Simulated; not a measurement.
# H on a two-dimensional sheet of HfSeS of the 1T type: a probe moved over the surface at fixed height, part 2 of 4

Aim: map the energy of H on a two-dimensional sheet of HfSeS of the 1T type (3 atoms of substrate and one adsorbate in a 1 × 1 cell) over two coordinates, and find its wells, ridges and stiffness.

DFT PBE+D3(BJ), scalar-relativistic, plane waves, PAW.

### Step 7. A further run, with the input changed

input.yaml reads:

```yaml
crystal:
  lattice:
    - [3.6754652049, 0.0, 0.0]
    - [-1.8377326025, 3.1830462382, 0.0]
    - [0.0, 0.0, 20.0358552309]
  atoms:
    - { symbol: Hf, position: [0.0, 0.0, 0.2812299156] }
    - { symbol: S, position: [0.3333333333, 0.6666666667, 0.3511632096] }
    - { symbol: Se, position: [0.6666666667, 0.3333333333, 0.1996420893] }
    - { symbol: H, position: [1.0, 1.0, 0.5008947767], spin: 1.0 }
basis:
  ecutwfc: 420
kpoints:
  mp_grid: { grid: [9, 9, 1] }
hamiltonian:
  xc: pbe
  dispersion: d3bj
scf:
  occupations: { method: gaussian, width: 0.05 }
  convergence: { dr2_threshold: 1.0e-14 }
  max_iter: 50
output:
  forces: true
  eigenvalues: true
magnetization:
  spin_polarized: true
efield:
  axis: 3
  dipole_correction: true
  ramp_width: 0.04
```

On the command line:

```bash
$ dft run input.yaml --threads 1 --pin off --max-ram 3072MiB --backend cpu --events-out ev --progress --plain --runs-dir out
```

Log, cut to the lines that bear on the results:

```text
Warning: RAYON_NUM_THREADS=1 ignored (pool sized by the plan → 1); use --threads N
[...]
Pseudopotentials: kind: paw
Pseudopotential: Hf, paw, valence charge 26, recommended cutoff 420 eV (normal), Hf.paw
Pseudopotential: S, paw, valence charge 6, recommended cutoff 420 eV (normal), S.paw
Pseudopotential: Se, paw, valence charge 16, recommended cutoff 420 eV (normal), Se.paw
Pseudopotential: H, paw, valence charge 1, recommended cutoff 420 eV (normal), H.paw
[...]
Work function:   Φ+ = 5.3556 eV   Φ− = 5.3514 eV
Levels:          The Fermi level and band energies are counted from a zero that moves with the ramp; work functions are not
[...]
--- Forces (eV/Å), atoms counted from 1 ---
  atom   1  Hf    -0.00000000    -0.00000000     0.00757656
  atom   2  S      0.00000000    -0.00000000     0.01630856
  atom   3  Se     0.00000000     0.00000000     0.00172151
  atom   4  H     -0.00000000     0.00000000    -0.02560545
[...]
--- Band table (eV; the first three rows and the last of 24) ---
[...]
```

It took 28 s on 1 thread of Intel Xeon Platinum 8259CL at 2.50GHz (Skylake/Cascade Lake), shared host; peak memory 0.56 GiB.

### Step 8. Checking the result

This run ends as converged. That alone doesn't make the input a sound one.

In the input, scf.convergence.dr2_threshold is 1.0e-14. What could go wrong: threshold needlessly tight. No harm here: the energy lies within 1 meV an atom of the sound run's.

The way back: delete scf.convergence.dr2_threshold (the default then holds).

| run | ending | energy change | gap (eV) | abs. moment (μB) | force (eV/Å) | cycles | time |
| --- | --- | --- | --- | --- | --- | --- | --- |
| step 6 | converged | 0 | 0.74 | 1.00 | 0.03 | 15 | 26 s |
| altered | converged | 0.0 meV/atom | 0.74 | 1.00 | 0.03 | 22 | 28 s |

Same state: the changed convergence setting leaves the energy within 0.5 meV/atom. Cost: 22 SCF cycles against 15.

### Step 9. The run at (0/6, 3/6) of the map's two axes

input.yaml reads:

```yaml
crystal:
  lattice:
    - [3.6754652049, 0.0, 0.0]
    - [-1.8377326025, 3.1830462382, 0.0]
    - [0.0, 0.0, 20.0358552309]
  atoms:
    - { symbol: Hf, position: [0.0, 0.0, 0.2812299156] }
    - { symbol: S, position: [0.3333333333, 0.6666666667, 0.3511632096] }
    - { symbol: Se, position: [0.6666666667, 0.3333333333, 0.1996420893] }
    - { symbol: H, position: [0.3333333333, 1.1666666667, 0.5008947767], spin: 1.0 }
basis:
  ecutwfc: 420
kpoints:
  mp_grid: { grid: [9, 9, 1] }
hamiltonian:
  xc: pbe
  dispersion: d3bj
scf:
  occupations: { method: gaussian, width: 0.05 }
output:
  forces: true
  eigenvalues: true
  populations: true
magnetization:
  spin_polarized: true
efield:
  axis: 3
  dipole_correction: true
  ramp_width: 0.04
```

On the command line:

```bash
$ dft run input.yaml --threads 1 --pin off --max-ram 3072MiB --backend cpu --events-out ev --progress --plain --runs-dir out
```

Log, cut to the lines that bear on the results:

```text
[...]
SCF converged after 15 iterations
an eigenvalue changed by more than its tolerance at an iteration that met the thresholds in force, so the SCF went on 3 times: the last check found none over its tolerance
Magnetization: 1.0000 μB (25.0000 up, 24.0000 down)
Absolute magnetization: 1.0041 μB (∫|ρ↑−ρ↓|, with the PAW one-centre terms)
[...]
  atom   2  S     -0.00137979    -0.00079662     0.01655329
  atom   3  Se    -0.00004114    -0.00002375     0.00159300
  atom   4  H      0.00162197     0.00093645    -0.02481342
[...]
--- Band table (eV; the first three rows and the last of 50) ---
[...]
--- Löwdin populations: 4 sites ---
  site symbol       q [e]    m [muB]
     0     Hf     25.2694     0.0045
     1      S      6.3186    -0.0014
     2     Se     16.2649     0.0022
     3      H      0.9993     0.9921
  spilling = 0.003016 (of n_electrons = 49.000000)
```

Run time: 53 s. Hardware: 1 thread of Intel Xeon Platinum 8259CL at 2.50GHz (Skylake/Cascade Lake), shared host; peak memory 0.67 GiB.

This gives gap on the mesh 0.74 eV; ionisation potential 5.72 eV; electron affinity 4.98 eV.

### Step 10. The run at (1/6, 2/6) of the map's two axes

input.yaml, as its differences from that of step 9:

```diff
@@ -9,3 +9,3 @@
     - { symbol: Se, position: [0.6666666667, 0.3333333333, 0.1996420893] }
-    - { symbol: H, position: [0.3333333333, 1.1666666667, 0.5008947767], spin: 1.0 }
+    - { symbol: H, position: [0.5, 1.0, 0.5008947767], spin: 1.0 }
 basis:
```

On the command line:

```bash
$ dft run input.yaml --threads 1 --pin off --max-ram 3072MiB --backend cpu --events-out ev --progress --plain --runs-dir out
```

Log, cut to the lines that bear on the results:

```text
[...]
SCF converged after 15 iterations
an eigenvalue changed by more than its tolerance at an iteration that met the thresholds in force, so the SCF went on 2 times: the last check found none over its tolerance
Magnetization: 1.0000 μB (25.0000 up, 24.0000 down)
Absolute magnetization: 1.0062 μB (∫|ρ↑−ρ↓|, with the PAW one-centre terms)
[...]
  atom   2  S      0.00000000    -0.00660763     0.01141072
  atom   3  Se     0.00000000    -0.00142873     0.00287982
  atom   4  H     -0.00000000     0.00838190    -0.01728872
[...]
--- Band table (eV; the first three rows and the last of 50) ---
[...]
--- Löwdin populations: 4 sites ---
  site symbol       q [e]    m [muB]
     0     Hf     25.2698     0.0077
     1      S      6.3178    -0.0026
     2     Se     16.2647     0.0030
     3      H      0.9999     0.9890
  spilling = 0.003017 (of n_electrons = 49.000000)
```

Run time: 54 s. Hardware: 1 thread of Intel Xeon Platinum 8259CL at 2.50GHz (Skylake/Cascade Lake), shared host; peak memory 0.67 GiB.

From the log: gap on the mesh 0.74 eV; ionisation potential 5.74 eV; electron affinity 5.00 eV.

### Step 11. Variant: occupations.method fermi_dirac, occupations.width 0.3

input.yaml, as its differences from that of step 10:

```diff
@@ -18,3 +18,3 @@
 scf:
-  occupations: { method: gaussian, width: 0.05 }
+  occupations: { method: fermi_dirac, width: 0.3 }
 output:
@@ -22,3 +22,2 @@
   eigenvalues: true
-  populations: true
 magnetization:
```

On the command line:

```bash
$ dft run input.yaml --threads 1 --pin off --max-ram 3072MiB --backend cpu --events-out ev --progress --plain --runs-dir out
```

Log:

```text
Warning: RAYON_NUM_THREADS=1 ignored (pool sized by the plan → 1); use --threads N
band count auto-derived: 35 (N_el = 49.0; filled up to band 25; 30 by the electrons, moments and atoms)
[... 11 set-up lines as earlier in the session ...]
Crystal: 4 atoms, lattice volume = 234.403 Å³
Basis set: ecut = 420 eV, 4591 PW (Γ), exchange–correlation on 50×50×270 points (8 copies of the dense FFT grid, shifted against one another)
Bands: 35, of which v1, the nominal top of the filled ones, is band 25 counted from 1 (24 counted from 0)
Symmetry: 2 space group operations
k-points: 25 of 81 (time reversal used)
[... 9 set-up lines as earlier in the session ...]
Starting moments: Σ|m| = 1 μB on 1 of 4 sites
[... 2 set-up lines as earlier in the session ...]
SCF iter   1: F=—  HF=-22111.959958 eV  |F-HF|=—  |Δ(HF+E_count)|=         —  Δρ=1.35e-2 (↑1.35e-2 ↓1.30e-2)  dr2=2.53e0  dr2_m=8.07e-3  M=0.990 μB ∫|m|=0.992 μB  β_m=1.00  ethr=3.10e-3  p=0.000 e·Å  D=5.44e-6 V/Å  ΔV_dip=-0.00 eV  dr2_dipole=1.33e-3  V_vac-E_F(+/−)=6.33/6.33 eV  ⟨swp⟩=7.3  Hψ=7827  notcnv=0
efield: sawtooth ramp at fractional position 0.8303 (placed from the atoms, in the widest stretch of the axis that holds none; the zero of the levels goes with the place), width 0.0400; the density the first Hamiltonian is built on has a dipole p = 0.000 e·Å; the dipole correction subtracts the counter field D = 5.44e-6 V/Å, which shifts the + side's vacuum level by -0.00 eV against the − side's; the planar-averaged density in the ramp window peaks in size at 9.1e-6 e/Å³
preconditioner: auto → Resta (q_TF=auto, 2.102 Å⁻¹)  ε∞=2.0  [insulator: Δε(μ)=1.507 eV  Ē_g=13.362 eV  σ=0.300 eV  W_gap=0.85  n_scr=42 (ndim 8)  ℏωp=13.5 eV  f_vac=0.615  D(μ)=0.18/eV (n_scr^D=2)  ε∞_Penn≈2.0  vacuum switching on, ρ_ref=1.3e-2 e/Å³]
spin=Collinear: Resta preconditioning applied to the charge; magnetization (m = ρ↑ − ρ↓) channel mixes plain (no charge-response kernel on spin).
SCF iter   2: F=—  HF=-22111.411228 eV  |F-HF|=—  |Δ(HF+E_count)|=   5.49e-1  Δρ=7.44e-3 (↑7.44e-3 ↓7.15e-3)  dr2=6.12e-1  dr2_m=2.46e-3  M=0.992 μB ∫|m|=0.997 μB  β_m=1.00  ethr=3.10e-3  p=0.009 e·Å  D=6.98e-3 V/Å  ΔV_dip=-0.14 eV  dr2_dipole=6.26e-4  V_vac-E_F(+/−)=6.11/6.25 eV  ⟨swp⟩=2.3  Hψ=2928  notcnv=0  κ⁻¹=1.0e0(r=1)
SCF iter   3: F=—  HF=-22111.276139 eV  |F-HF|=—  |Δ(HF+E_count)|=   1.35e-1  Δρ=3.85e-3 (↑3.85e-3 ↓3.64e-3)  dr2=1.08e-1  dr2_m=8.58e-4  M=0.993 μB ∫|m|=1.000 μB  β_m=1.00  ethr=1.25e-3  p=-0.001 e·Å  D=-4.47e-4 V/Å  ΔV_dip=0.01 eV  dr2_dipole=1.12e-3  V_vac-E_F(+/−)=5.79/5.78 eV  ⟨swp⟩=2.1  Hψ=2322  notcnv=0  κ⁻¹=9.9e-2(r=2)
SCF iter   4: F=—  HF=-22111.268792 eV  |F-HF|=—  |Δ(HF+E_count)|=   7.35e-3  Δρ=2.07e-3 (↑2.07e-3 ↓1.95e-3)  dr2=2.43e-2  dr2_m=2.58e-4  M=0.995 μB ∫|m|=1.002 μB  β_m=1.00  ethr=2.20e-4  p=0.010 e·Å  D=7.83e-3 V/Å  ΔV_dip=-0.16 eV  dr2_dipole=1.57e-3  V_vac-E_F(+/−)=5.48/5.63 eV  ⟨swp⟩=2.0  Hψ=2315  notcnv=0  κ⁻¹=4.1e-2(r=3)
SCF iter   5: F=—  HF=-22111.271149 eV  |F-HF|=—  |Δ(HF+E_count)|=   2.36e-3  Δρ=1.25e-3 (↑1.25e-3 ↓1.19e-3)  dr2=7.90e-3  dr2_m=7.42e-5  M=0.995 μB ∫|m|=1.002 μB  β_m=1.00  ethr=4.97e-5  p=0.002 e·Å  D=1.43e-3 V/Å  ΔV_dip=-0.03 eV  dr2_dipole=9.61e-7  V_vac-E_F(+/−)=5.48/5.51 eV  ⟨swp⟩=1.0  Hψ=1815  notcnv=0  κ⁻¹=2.1e-3(r=4)
SCF iter   6: F=—  HF=-22111.273282 eV  |F-HF|=—  |Δ(HF+E_count)|=   2.13e-3  Δρ=2.00e-4 (↑2.00e-4 ↓1.86e-4)  dr2=3.00e-4  dr2_m=3.04e-6  M=0.995 μB ∫|m|=1.002 μB  β_m=1.20  ethr=1.61e-5  p=-0.001 e·Å  D=-7.80e-4 V/Å  ΔV_dip=0.02 eV  dr2_dipole=3.36e-8  V_vac-E_F(+/−)=5.47/5.46 eV  ⟨swp⟩=2.0  Hψ=2115  notcnv=0
Mixer restart at iter 6: flushing history
spin-set hold released at iteration 6 (site moments contracting): the magnetisation degrees of freedom join the quasi-Newton model from the next iteration; the mixer history was flushed
SCF iter   7: F=—  HF=-22111.273932 eV  |F-HF|=—  |Δ(HF+E_count)|=   6.50e-4  Δρ=1.23e-4 (↑1.23e-4 ↓1.23e-4)  dr2=1.03e-4  dr2_m=2.40e-8  M=0.995 μB ∫|m|=1.002 μB  β_m=0.48  ethr=6.13e-7  p=-0.001 e·Å  D=-8.08e-4 V/Å  ΔV_dip=0.02 eV  dr2_dipole=1.29e-6  V_vac-E_F(+/−)=5.47/5.45 eV  ⟨swp⟩=2.2  Hψ=2528  notcnv=0
density mixer auto → msr1: gapped (density of states about μ 0.15 of a free-electron gas's, 42 screened modes)
SCF iter   8: F=—  HF=-22111.274460 eV  |F-HF|=—  |Δ(HF+E_count)|=   5.28e-4  Δρ=6.18e-5 (↑5.38e-5 ↓6.18e-5)  dr2=6.26e-5  dr2_m=1.13e-6  M=0.995 μB ∫|m|=1.002 μB  β_m=0.45  ethr=2.10e-7  p=-0.000 e·Å  D=-1.63e-4 V/Å  ΔV_dip=0.00 eV  dr2_dipole=1.23e-5  V_vac-E_F(+/−)=5.46/5.46 eV  ⟨swp⟩=2.3  Hψ=2973  notcnv=0
SCF iter   9: F=—  HF=-22111.274616 eV  |F-HF|=—  |Δ(HF+E_count)|=   1.56e-4  Δρ=3.81e-5 (↑3.01e-5 ↓3.81e-5)  dr2=1.54e-5  dr2_m=1.37e-6  M=0.995 μB ∫|m|=1.002 μB  β_m=0.44  ethr=1.28e-7  p=-0.001 e·Å  D=-8.45e-4 V/Å  ΔV_dip=0.02 eV  dr2_dipole=3.34e-6  V_vac-E_F(+/−)=5.47/5.45 eV  ⟨swp⟩=2.0  Hψ=1962  notcnv=0
SCF iter  10: F=—  HF=-22111.274754 eV  |F-HF|=—  |Δ(HF+E_count)|=   1.38e-4  Δρ=2.19e-5 (↑1.96e-5 ↓2.19e-5)  dr2=1.33e-6  dr2_m=6.14e-7  M=0.995 μB ∫|m|=1.002 μB  β_m=0.56  ethr=3.15e-8  p=-0.001 e·Å  D=-6.27e-4 V/Å  ΔV_dip=0.01 eV  dr2_dipole=1.53e-8  V_vac-E_F(+/−)=5.47/5.45 eV  ⟨swp⟩=2.1  Hψ=2035  notcnv=0
SCF iter  11: F=—  HF=-22111.274910 eV  |F-HF|=—  |Δ(HF+E_count)|=   1.55e-4  Δρ=5.89e-6 (↑5.89e-6 ↓5.61e-6)  dr2=1.72e-7  dr2_m=3.10e-8  M=0.995 μB ∫|m|=1.002 μB  β_m=0.60  ethr=2.72e-9  p=-0.001 e·Å  D=-7.01e-4 V/Å  ΔV_dip=0.01 eV  dr2_dipole=2.07e-8  V_vac-E_F(+/−)=5.47/5.45 eV  ⟨swp⟩=3.2  Hψ=2880  notcnv=0
iter 12 met the thresholds in force, and the SCF goes on: an eigenvalue changes by 5.27 meV, over its tolerance of 0.50 meV (output.eigenvalues, Limitations)
SCF iter  12: F=-22111.274915 eV  HF=-22111.274915 eV  |F-HF|=1.58e-7  |Δ(HF+E_count)|=   5.60e-6  Δρ=1.26e-6 (↑1.21e-6 ↓1.26e-6)  dr2=1.23e-8  dr2_m=9.16e-10  M=0.995 μB ∫|m|=1.002 μB  β_m=0.66  ethr=2.04e-10  p=-0.001 e·Å  D=-7.66e-4 V/Å  ΔV_dip=0.02 eV  dr2_dipole=3.68e-10  V_vac-E_F(+/−)=5.47/5.45 eV  ⟨swp⟩=10.9  Hψ=8834  notcnv=0
iter 13 met the thresholds in force, and the SCF goes on: an eigenvalue changes by 2.14 meV, over its tolerance of 0.50 meV (output.eigenvalues, Limitations)
SCF iter  13: F=-22111.274915 eV  HF=-22111.274915 eV  |F-HF|=3.85e-8  |Δ(HF+E_count)|=   1.50e-7  Δρ=5.96e-7 (↑5.96e-7 ↓5.09e-7)  dr2=1.43e-9  dr2_m=4.10e-10  M=0.995 μB ∫|m|=1.002 μB  β_m=0.76  ethr=2.51e-11  p=-0.001 e·Å  D=-7.78e-4 V/Å  ΔV_dip=0.02 eV  dr2_dipole=2.14e-11  V_vac-E_F(+/−)=5.47/5.45 eV  ⟨swp⟩=3.1  Hψ=6359  notcnv=0
SCF iter  14: F=-22111.274915 eV  HF=-22111.274915 eV  |F-HF|=9.60e-10  |Δ(HF+E_count)|=   4.49e-8  Δρ=2.08e-7 (↑1.80e-7 ↓2.08e-7)  dr2=6.38e-10  dr2_m=2.62e-11  M=0.995 μB ∫|m|=1.002 μB  ethr=2.92e-12  p=-0.001 e·Å  D=-7.80e-4 V/Å  ΔV_dip=0.02 eV  dr2_dipole=1.30e-10  V_vac-E_F(+/−)=5.47/5.45 eV  ⟨swp⟩=1.6  Hψ=5801  notcnv=0
SCF 1 converged in 14 iterations: F = -22111.274915 eV  dr2 = 6.38e-10
SCF converged after 14 iterations
an eigenvalue changed by more than its tolerance at an iteration that met the thresholds in force, so the SCF went on 2 times: the last check found none over its tolerance
Magnetization: 0.9948 μB (24.9974 up, 24.0026 down)
Absolute magnetization: 1.0018 μB (∫|ρ↑−ρ↓|, with the PAW one-centre terms)
Spin contamination: 0.0539 ħ² per cell (⟨S²⟩ above its minimum at these occupations)
Per-site moments (μB) at R_I (Å): [(0.0031942195937054423, 1.0489431016214972), (0.004196974284798758, 1.0489431016214972), (0.001179408975211783, 1.1049457304703212), (0.8885467135001552, 1.3126158162080312)]
Free energy (F): -22111.274915 eV
Harris-Foulkes:  -22111.274915 eV  (|F-HF|=9.60e-10)
Internal energy: -22111.122850 eV  (E = F + TS)
E sigma→0 (E₀):  -22111.198882 eV
Entropy (-TS):   -0.152066 eV (-38.016 meV/atom)
Fermi energy:    -0.578447 eV
Dipole field:    D = -0.000794 V/Å  (p = -0.001029 e·Å, saw-weighted, corrected)
Work function:   Φ+ = 5.4680 eV   Φ− = 5.4520 eV
Levels:          The Fermi level and band energies are counted from a zero that moves with the ramp; work functions are not
--- Per-component energies (eV) ---
  E_band       = -1072.843360
  E_kinetic    = 658.213144
  E_local      = -47077.695308  (includes V_loc(G=0)·N_el)
  E_nonlocal   = -1810.442924
  E_hartree    = 22989.693581
  E_xc         = -509.093125
  E_vxc        = -461.636362  (∫ρ·V_xc dr)
  E_paw        = -9438.351592  (= ΣΔE_a)
  E_vpaw       = 1639.392917  (= ΣTr[D̂ρ^β])
  E_aug_tail   = -0.001493  (compensation charges beyond the density's cutoff)
  E_efield     = 0.000000  (sawtooth field / dipole correction)
  E_vefield    = -0.064438  (∫n·V_field dr)
  E_ewald      = 13077.325336
  E_disp       = -0.770467  (pairwise vdW)
  E_smearing   = -0.152066  (= −TS)
  E_closure    = -0.000000  (closes the sum)
  Σ components = -22111.274915   (vs F -22111.274915, Δ=0.00e0)
--- Forces (eV/Å), atoms counted from 1 ---
  atom   1  Hf     0.00000000    -0.00043581     0.07579232
  atom   2  S      0.00000000    -0.00639456     0.03583061
  atom   3  Se     0.00000000    -0.00095264    -0.09268721
  atom   4  H     -0.00000000     0.00778083    -0.01894019
  max |Σ_I F_I| component: 4.48e-6 eV/Å
--- Band table (eV; the first three rows and the last of 50) ---
  k-point 0 ↑: bands = ["-63.1651", "-47.5251", "-47.5250", "-47.5168", "-47.5168", "-47.5116", "-31.8332", "-31.7521", "-31.7520", "-14.1470", "-13.3396", "-13.1294", "-13.1079", "-13.1079", "-13.1007", "-13.1006", "-13.0970", "-12.6941", "-5.3804", "-3.6915", "-3.6891", "-3.3145", "-1.9930", "-0.8511", "-0.8509", "0.7995", "0.8004", "1.4050", "3.8419", "4.3413", "4.3525", "4.4666", "4.7445", "5.2461", "5.7796"]
  k-point 1 ↑: bands = ["-63.1645", "-47.5250", "-47.5249", "-47.5168", "-47.5168", "-47.5115", "-31.8291", "-31.7721", "-31.7566", "-14.0217", "-13.3229", "-13.1283", "-13.1065", "-13.1036", "-13.1010", "-13.0994", "-13.0992", "-12.7031", "-5.2256", "-4.0409", "-3.6323", "-3.1701", "-1.9008", "-1.6522", "-1.2082", "0.7826", "1.2301", "1.7286", "3.6995", "4.2852", "4.2949", "4.6475", "5.3965", "5.7856", "6.0222"]
  k-point 2 ↑: bands = ["-63.1629", "-47.5250", "-47.5247", "-47.5169", "-47.5168", "-47.5114", "-31.8239", "-31.8173", "-31.7679", "-13.7042", "-13.2758", "-13.1255", "-13.1063", "-13.1056", "-13.1026", "-13.1011", "-13.0684", "-12.7250", "-4.8857", "-4.4646", "-3.5296", "-3.2329", "-2.8986", "-1.7008", "-1.6726", "0.4436", "1.8987", "2.1661", "3.6060", "4.3076", "5.1275", "5.1762", "6.0340", "6.3244", "6.6345"]
  k-point 24 ↓: bands = ["-63.1584", "-47.5247", "-47.5243", "-47.5167", "-47.5166", "-47.5108", "-31.8791", "-31.8067", "-31.7979", "-13.3158", "-13.1921", "-13.1204", "-13.1152", "-13.1076", "-13.1039", "-13.0962", "-12.8251", "-12.7330", "-5.0803", "-4.5331", "-3.8071", "-3.4861", "-2.9777", "-2.2062", "1.1648", "1.6262", "2.8530", "3.5601", "4.3141", "5.0738", "6.3102", "6.5797", "6.9890", "7.4181", "7.7232"]
```

It took 46 s on 1 thread of Intel Xeon Platinum 8259CL at 2.50GHz (Skylake/Cascade Lake), shared host; peak memory 0.71 GiB.

| run | ending | energy change | gap (eV) | abs. moment (μB) | force (eV/Å) | cycles | time |
| --- | --- | --- | --- | --- | --- | --- | --- |
| step 10 | converged | 0 | 0.74 | 1.01 | 0.02 | 15 | 54 s |
| variant | converged | +8.7 meV/atom (σ→0) | 0.78 | 1.00 | 0.09 | 14 | 46 s |

Changing the smearing moves the energy by +8.7 meV/atom (σ→0 values), and the gap on the mesh goes from 0.74 to 0.78 eV and the largest force goes from 0.02 to 0.09 eV/Å. Cost: 14 SCF cycles against 15. These settings are too coarse to quote as the system's properties.

### Step 12. Point (1/6, 4/6) of the map's two axes

input.yaml, as its differences from that of step 10:

```diff
@@ -9,3 +9,3 @@
     - { symbol: Se, position: [0.6666666667, 0.3333333333, 0.1996420893] }
-    - { symbol: H, position: [0.5, 1.0, 0.5008947767], spin: 1.0 }
+    - { symbol: H, position: [0.5, 1.3333333333, 0.5008947767], spin: 1.0 }
 basis:
```

On the command line:

```bash
$ dft run input.yaml --threads 1 --pin off --max-ram 3072MiB --backend cpu --events-out ev --progress --plain --runs-dir out
```

Log, cut to the lines that bear on the results:

```text
Warning: RAYON_NUM_THREADS=1 ignored (pool sized by the plan → 1); use --threads N
[...]
[... 5 set-up lines as earlier in the session ...]
[...]
  atom   1  Hf     0.00000785    -0.00004747     0.00732314
  atom   2  S     -0.00439663     0.00156527     0.01892079
  atom   3  Se    -0.00070553     0.00034857     0.00125793
  atom   4  H      0.00509426    -0.00186643    -0.02750370
[...]
--- Band table (eV; the first three rows and the last of 82) ---
[...]
--- Löwdin populations: 4 sites ---
  site symbol       q [e]    m [muB]
     0     Hf     25.2694     0.0050
     1      S      6.3187    -0.0020
     2     Se     16.2649     0.0023
     3      H      0.9992     0.9920
  spilling = 0.003014 (of n_electrons = 49.000000)
```

It took 85 s on 1 thread of Intel Xeon Platinum 8259CL at 2.50GHz (Skylake/Cascade Lake), shared host; peak memory 0.79 GiB.

Read from this run: gap on the mesh 0.74 eV; ionisation potential 5.72 eV; electron affinity 4.97 eV.

(Continued in part 3 of 4.)
